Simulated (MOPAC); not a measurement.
# SiP2H5F (SMILES F[SiH](P)P): PM6-D3 (COSMO water)

What is the vertical singlet–triplet gap of SiP2H5F at PM6-D3 (COSMO water)? 

Program for the calculation: MOPAC 23.2.5.

5 further runs of the same task are left out: 2 that didn't finish, 3 set aside as unsound or not needed.

### 1 The system as given

SiP2H5F has 9 atoms, charge 0, and is taken as a singlet. SMILES: `F[SiH](P)P`. Geometry: relaxed at GFN2-xTB. This is one conformer, not always the lowest.

Bond lengths: F1–Si2 1.621 Å, Si2–P3 2.259 Å, Si2–P4 2.247 Å, Si2–H5 1.459 Å, P3–H6 1.388 Å, P3–H7 1.385 Å, P4–H8 1.384 Å, P4–H9 1.387 Å. Some angles: F1–Si2–P3 110.1°, F1–Si2–P4 104.8°, P3–Si2–P4 117.5°, F1–Si2–H5 102.2°, P3–Si2–H5 109.6°, P4–Si2–H5 111.4°, Si2–P3–H6 94.7°, Si2–P3–H7 93.6°, Si2–P4–H8 93.7°, Si2–P4–H9 95.9°.

### 2 The charge distribution at PM6-D3 (COSMO water)

File job.mop:

```
PM6-D3 1SCF EPS=78.4 PI BONDS MULLIK MULLIK CHARGE=0 AUX(PRECISION=9) THREADS=1
job FH5P2Si

F     -0.760290     0.773220    -1.722020
Si    -0.136480    -0.299010    -0.678160
P      1.800070     0.487030     0.180000
P     -1.805300    -0.739370     0.760640
H      0.139290    -1.442590    -1.540680
H      1.207560     1.557580     0.834590
H      2.085900     1.253290    -0.937600
H     -1.119530    -1.769520     1.381260
H     -1.411210     0.179370     1.721980
```

The run is started by

```bash
$ mopac job.mop
```

job.out:

```text
MOPAC v23.2.5
PM6-D3 CALCULATION RESULTS

 *  PM6-D3     - CORRECT DISPERSION USING D3 METHOD
 *
 *
 *
 *                 CHARGE ON SYSTEM = 0
 *
 *
 *
 *  EPS=78.4   - USE COSMO IMPLICIT SOLVATION MODEL
 *  1SCF       - DO 1 SCF AND THEN STOP
 *  THREADS=1  - MULTI-THREADING NOT USED
 *  AUX        - OUTPUT AUXILIARY INFORMATION
 *  BONDS      - FINAL BOND-ORDER MATRIX TO BE PRINTED
 *  MULLIK     - THE MULLIKEN ANALYSIS TO BE PERFORMED
 *  PI         - BONDS MATRIX, SPLIT INTO SIGMA-PI-DELL COMPONENTS, TO BE PRINTED
PM6-D3 1SCF EPS=78.4 PI BONDS MULLIK MULLIK CHARGE=0 AUX(PRECISION=9) THREADS=1
 job FH5P2Si

   ATOM   CHEMICAL          X               Y               Z
  NUMBER   SYMBOL      (ANGSTROMS)     (ANGSTROMS)     (ANGSTROMS)

     1       F         -0.76029000  *   0.77322000  *  -1.72202000  *
     2      Si         -0.13648000  *  -0.29901000  *  -0.67816000  *
     3       P          1.80007000  *   0.48703000  *   0.18000000  *
     4       P         -1.80530000  *  -0.73937000  *   0.76064000  *
     5       H          0.13929000  *  -1.44259000  *  -1.54068000  *
     6       H          1.20756000  *   1.55758000  *   0.83459000  *
     7       H          2.08590000  *   1.25329000  *  -0.93760000  *
     8       H         -1.11953000  *  -1.76952000  *   1.38126000  *
     9       H         -1.41121000  *   0.17937000  *   1.72198000  *

          CARTESIAN COORDINATES

    NO.       ATOM           X           Y           Z

     1         F         -0.7603      0.7732     -1.7220
     2        Si         -0.1365     -0.2990     -0.6782
     3         P          1.8001      0.4870      0.1800
     4         P         -1.8053     -0.7394      0.7606
     5         H          0.1393     -1.4426     -1.5407
     6         H          1.2076      1.5576      0.8346
     7         H          2.0859      1.2533     -0.9376
     8         H         -1.1195     -1.7695      1.3813
     9         H         -1.4112      0.1794      1.7220

           Empirical Formula: H5 F Si P2  =     9 atoms

      MOLECULAR POINT GROUP   :   C1

      RHF CALCULATION, NO. OF DOUBLY OCCUPIED LEVELS = 13

 -------------------------------------------------------------------------------
 PM6-D3 1SCF EPS=78.4 PI BONDS MULLIK MULLIK CHARGE=0 AUX(PRECISION=9) THREADS=1
 job FH5P2Si

     1SCF WAS SPECIFIED, SO BFGS WAS NOT USED
     SCF FIELD WAS ACHIEVED

                              PM6-D3 CALCULATION

          FINAL HEAT OF FORMATION =       -297.17023 KCAL/MOL =   -1243.36023 KJ/MOL
          VAN DER WAALS AREA      =        132.58 SQUARE ANGSTROMS

          DIELECTRIC ENERGY       =         -0.55926 EV
          COSMO AREA              =        132.58 SQUARE ANGSTROMS
          COSMO VOLUME            =        125.35 CUBIC ANGSTROMS

          IONIZATION POTENTIAL    =          9.696318 EV
          HOMO LUMO ENERGIES (EV) =         -9.696 -0.464
          NO. OF FILLED LEVELS    =         13
          MOLECULAR WEIGHT        =        114.0709         POINT GROUP:  C1

          MOLECULAR DIMENSIONS (Angstroms)

            Atom       Atom       Distance
            H     8    H     7     4.97888
            H     6    H     5     3.71696
            P     3    F     1     2.76842

          SCF CALCULATIONS        =          2

          WALL-CLOCK TIME         =      0.023 SECONDS
          COMPUTATION TIME        =      0.026 SECONDS

   ATOM   CHEMICAL          X               Y               Z
  NUMBER   SYMBOL      (ANGSTROMS)     (ANGSTROMS)     (ANGSTROMS)

     1       F         -0.76029000  *   0.77322000  *  -1.72202000  *
     2      Si         -0.13648000  *  -0.29901000  *  -0.67816000  *
     3       P          1.80007000  *   0.48703000  *   0.18000000  *
     4       P         -1.80530000  *  -0.73937000  *   0.76064000  *
     5       H          0.13929000  *  -1.44259000  *  -1.54068000  *
     6       H          1.20756000  *   1.55758000  *   0.83459000  *
     7       H          2.08590000  *   1.25329000  *  -0.93760000  *
     8       H         -1.11953000  *  -1.76952000  *   1.38126000  *
     9       H         -1.41121000  *   0.17937000  *   1.72198000  *

                             CARTESIAN COORDINATES

   1    F       -0.760290000     0.773220000    -1.722020000
   2   Si       -0.136480000    -0.299010000    -0.678160000
   3    P        1.800070000     0.487030000     0.180000000
   4    P       -1.805300000    -0.739370000     0.760640000
   5    H        0.139290000    -1.442590000    -1.540680000
   6    H        1.207560000     1.557580000     0.834590000
   7    H        2.085900000     1.253290000    -0.937600000
   8    H       -1.119530000    -1.769520000     1.381260000
   9    H       -1.411210000     0.179370000     1.721980000

           Empirical Formula: H5 F Si P2  =     9 atoms

      MOLECULAR POINT GROUP   :   C1

                  EIGENVALUES
 -40.25880 -22.91574 -22.21090 -18.08674 -16.04779 -15.88321 -14.89970 -14.41530
 -14.13564 -12.52319 -11.35201 -10.51100  -9.69632  -0.46431   0.11706   0.47715
   1.01802   1.40026   1.55153   2.88611   3.63060   4.26770   4.33008   4.61622
   5.23949   5.28649 132.82321 133.27808 133.49089 134.80717 135.03137 135.78322
 136.06027 137.48708 137.62910 138.14731

              NET ATOMIC CHARGES AND DIPOLE CONTRIBUTIONS

  ATOM NO.   TYPE          CHARGE      No. of ELECS.   s-Pop       p-Pop       d-Pop
    1          F          -0.410721        7.4107     1.93451     5.47621
    2         Si           0.357290        3.6427     1.19828     1.63373     0.81070
    3          P          -0.129926        5.1299     1.59085     3.52775     0.01133
    4          P          -0.173109        5.1731     1.59208     3.56969     0.01134
    5          H           0.013441        0.9866     0.98656
    6          H           0.079790        0.9202     0.92021
    7          H           0.084074        0.9159     0.91593
    8          H           0.095226        0.9048     0.90477
    9          H           0.083935        0.9161     0.91606
 DIPOLE           X         Y         Z       TOTAL
 POINT-CHG.     1.876    -1.455     2.656     3.563
 HYBRID         0.101     2.009    -0.581     2.094
 SUM            1.977     0.554     2.076     2.920

          ATOMIC ORBITAL ELECTRON POPULATIONS

     Atom    s        px        py        pz      x^2-y^2     xz        z^2       yz        xy
    1  F   1.93451   1.86670   1.81018   1.79933
    2 Si   1.19828   0.61568   0.48083   0.53721   0.17027   0.19846   0.08675   0.22762   0.12760
    3  P   1.59085   1.23513   1.18470   1.10792   0.00179   0.00198   0.00151   0.00349   0.00256
    4  P   1.59208   1.40116   1.05160   1.11694   0.00137   0.00313   0.00094   0.00312   0.00278
    5  H   0.98656
    6  H   0.92021
    7  H   0.91593
    8  H   0.90477
    9  H   0.91606

          SIGMA-PI BOND-ORDER MATRIX

                 S-SIGMA    P-SIGMA      P-PI     S-SIGMA    P-SIGMA      P-PI
                  F  1       F  1       F  1      Si  2      Si  2      Si  2
------------------------------------------------------------------------------
 S-SIGMA  F  1   0.085445
 P-SIGMA  F  1   0.000000   0.271670
   P-PI   F  1   0.000000   0.000000   0.096245
 S-SIGMA Si  2   0.008202   0.082499   0.000363   0.932034
 P-SIGMA Si  2   0.073876   0.151827   0.000036   0.000000   1.740535
   P-PI  Si  2   0.000048   0.000519   0.091632   0.000000   0.000000   0.340761
 D-SIGMA Si  2   0.000000   0.000000   0.000000   0.000000   0.000000   0.000000
   D-PI  Si  2   0.000000   0.000000   0.000000   0.000000   0.000000   0.000000
  D-DELL Si  2   0.000000   0.000000   0.000000   0.000000   0.000000   0.000000
 S-SIGMA  P  3   0.000434   0.000133   0.000160   0.016899   0.120560   0.010598
 P-SIGMA  P  3   0.000904   0.013205   0.000533   0.249557   0.384096   0.021470
   P-PI   P  3   0.000387   0.000549   0.000514   0.000072   0.007124   0.091601
 D-SIGMA  P  3   0.000000   0.000000   0.000000   0.000000   0.000000   0.000000
   D-PI   P  3   0.000000   0.000000   0.000000   0.000000   0.000000   0.000000
  D-DELL  P  3   0.000000   0.000000   0.000000   0.000000   0.000000   0.000000
 S-SIGMA  P  4   0.000019   0.002624   0.000379   0.023171   0.110614   0.006856
 P-SIGMA  P  4   0.000396   0.008614   0.000951   0.239223   0.403301   0.005802
   P-PI   P  4   0.000239   0.000685   0.000779   0.001148   0.001211   0.077204
 D-SIGMA  P  4   0.000000   0.000000   0.000000   0.000000   0.000000   0.000000
   D-PI   P  4   0.000000   0.000000   0.000000   0.000000   0.000000   0.000000
  D-DELL  P  4   0.000000   0.000000   0.000000   0.000000   0.000000   0.000000
 S-SIGMA  H  5   0.000216   0.008535   0.000457   0.310439   0.460606   0.003235
 S-SIGMA  H  6   0.000025   0.000267   0.000065   0.000057   0.003222   0.005872
 S-SIGMA  H  7   0.000172   0.000809   0.000008   0.000027   0.006518   0.011009
 S-SIGMA  H  8   0.000520   0.001366   0.000132   0.000377   0.014091   0.010793
 S-SIGMA  H  9   0.000007   0.000038   0.000238   0.000000   0.003453   0.004122

                 D-SIGMA      D-PI      D-DELL    S-SIGMA    P-SIGMA      P-PI
                 Si  2      Si  2      Si  2       P  3       P  3       P  3
------------------------------------------------------------------------------
 D-SIGMA Si  2   0.000000
   D-PI  Si  2   0.000000   0.000000
  D-DELL Si  2   0.000000   0.000000   0.000000
 S-SIGMA  P  3   0.000000   0.000000   0.000000   0.446385
 P-SIGMA  P  3   0.000000   0.000000   0.000000   0.000000   2.309776
   P-PI   P  3   0.000000   0.000000   0.000000   0.000000   0.000000   0.125505
 D-SIGMA  P  3   0.000000   0.000000   0.000000   0.000000   0.000000   0.000000
   D-PI   P  3   0.000000   0.000000   0.000000   0.000000   0.000000   0.000000
  D-DELL  P  3   0.000000   0.000000   0.000000   0.000000   0.000000   0.000000
 S-SIGMA  P  4   0.000000   0.000000   0.000000   0.000793   0.000029   0.000288
 P-SIGMA  P  4   0.000000   0.000000   0.000000   0.001136   0.019285   0.004142
   P-PI   P  4   0.000000   0.000000   0.000000   0.000746   0.003053   0.001669
 D-SIGMA  P  4   0.000000   0.000000   0.000000   0.000000   0.000000   0.000000
   D-PI   P  4   0.000000   0.000000   0.000000   0.000000   0.000000   0.000000
  D-DELL  P  4   0.000000   0.000000   0.000000   0.000000   0.000000   0.000000
 S-SIGMA  H  5   0.000000   0.000000   0.000000   0.000440   0.013560   0.002470
 S-SIGMA  H  6   0.000000   0.000000   0.000000   0.146128   0.805642   0.007665
 S-SIGMA  H  7   0.000000   0.000000   0.000000   0.147914   0.797918   0.007699
 S-SIGMA  H  8   0.000000   0.000000   0.000000   0.000266   0.000000   0.001051
 S-SIGMA  H  9   0.000000   0.000000   0.000000   0.000179   0.000526   0.000275

                 D-SIGMA      D-PI      D-DELL    S-SIGMA    P-SIGMA      P-PI
                  P  3       P  3       P  3       P  4       P  4       P  4
------------------------------------------------------------------------------
 D-SIGMA  P  3   0.000000
   D-PI   P  3   0.000000   0.000000
  D-DELL  P  3   0.000000   0.000000   0.000000
 S-SIGMA  P  4   0.000000   0.000000   0.000000   0.437202
 P-SIGMA  P  4   0.000000   0.000000   0.000000   0.000000   2.300612
   P-PI   P  4   0.000000   0.000000   0.000000   0.000000   0.000000   0.102741
 D-SIGMA  P  4   0.000000   0.000000   0.000000   0.000000   0.000000   0.000000
   D-PI   P  4   0.000000   0.000000   0.000000   0.000000   0.000000   0.000000
  D-DELL  P  4   0.000000   0.000000   0.000000   0.000000   0.000000   0.000000
 S-SIGMA  H  5   0.000000   0.000000   0.000000   0.000746   0.013289   0.002491
 S-SIGMA  H  6   0.000000   0.000000   0.000000   0.000053   0.000911   0.000136
 S-SIGMA  H  7   0.000000   0.000000   0.000000   0.000133   0.002293   0.000363
 S-SIGMA  H  8   0.000000   0.000000   0.000000   0.145139   0.794222   0.006261
 S-SIGMA  H  9   0.000000   0.000000   0.000000   0.146359   0.807046   0.006756

                 D-SIGMA      D-PI      D-DELL    S-SIGMA    S-SIGMA    S-SIGMA
                  P  4       P  4       P  4       H  5       H  6       H  7
------------------------------------------------------------------------------
 D-SIGMA  P  4   0.000000
   D-PI   P  4   0.000000   0.000000
  D-DELL  P  4   0.000000   0.000000   0.000000
 S-SIGMA  H  5   0.000000   0.000000   0.000000   0.821857
 S-SIGMA  H  6   0.000000   0.000000   0.000000   0.002571   0.972681
 S-SIGMA  H  7   0.000000   0.000000   0.000000   0.000137   0.000005   0.975479
 S-SIGMA  H  8   0.000000   0.000000   0.000000   0.000021   0.000029   0.000371
 S-SIGMA  H  9   0.000000   0.000000   0.000000   0.002645   0.000032   0.000105

                 S-SIGMA    S-SIGMA
                  H  8       H  9
------------------------------
 S-SIGMA  H  8   0.974640
 S-SIGMA  H  9   0.000002   0.971783

          BONDING CONTRIBUTION OF EACH M.O.

  0.2989  1.6147  1.6379  1.3749  0.6163  0.4443  1.4323  1.8520  1.9630  1.5811
  1.6990  0.8790  1.0860 -0.6355 -0.6244 -0.2243 -1.4414 -0.4129 -0.7473 -1.7010
 -1.2902 -1.8328 -1.8943 -1.7481 -1.9310 -1.9195 -0.0060 -0.0054 -0.0145 -0.0035
 -0.0089 -0.0057 -0.0126 -0.0057 -0.0062 -0.0084

            (VALENCIES)   BOND ORDERS

     1  F     (1.011)     2 Si 0.965     3  P 0.018     4  P 0.016

     2 Si     (4.281)     3  P 1.140     4  P 1.103     1  F 0.965     5  H 0.950     8  H 0.039     7  H 0.032
                          6  H 0.027     9  H 0.026

     3  P     (3.131)     2 Si 1.140     6  H 0.962     7  H 0.956     4  P 0.034     5  H 0.018     1  F 0.018

     4  P     (3.086)     2 Si 1.103     9  H 0.963     8  H 0.949     3  P 0.034     5  H 0.018     1  F 0.016

     5  H     (1.000)     2 Si 0.950     3  P 0.018     4  P 0.018

     6  H     (0.994)     3  P 0.962     2 Si 0.027

     7  H     (0.993)     3  P 0.956     2 Si 0.032

     8  H     (0.991)     4  P 0.949     2 Si 0.039

     9  H     (0.993)     4  P 0.963     2 Si 0.026

           MULLIKEN POPULATION ANALYSIS

        MULLIKEN POPULATIONS AND CHARGES

      NO.  ATOM   POPULATION      CHARGE
        1    F     7.451706     -0.451706
        2   Si     3.701984      0.298016
        3    P     4.920814      0.079186
        4    P     4.976560      0.023440
        5    H     0.974662      0.025338
        6    H     0.999756      0.000244
        7    H     0.998099      0.001901
        8    H     0.982241      0.017759
        9    H     0.994178      0.005822

 *                    *
 * JOB ENDED NORMALLY *
 *                    *

 TOTAL JOB TIME:             0.03 SECONDS

 == MOPAC DONE ==
```

Wall time 0.06 s (1 thread of Arm Neoverse N1, shared host).

Atomic charges (e):

| atom | program's own | Mulliken |
| --- | --- | --- |
| F1 | -0.411 | -0.452 |
| Si2 | +0.357 | +0.298 |
| P3 | -0.130 | +0.079 |
| P4 | -0.173 | +0.023 |
| H5 | +0.013 | +0.025 |
| H6 | +0.080 | +0.000 |
| H7 | +0.084 | +0.002 |
| H8 | +0.095 | +0.018 |
| H9 | +0.084 | +0.006 |

(Continued in part 2 of 2.)
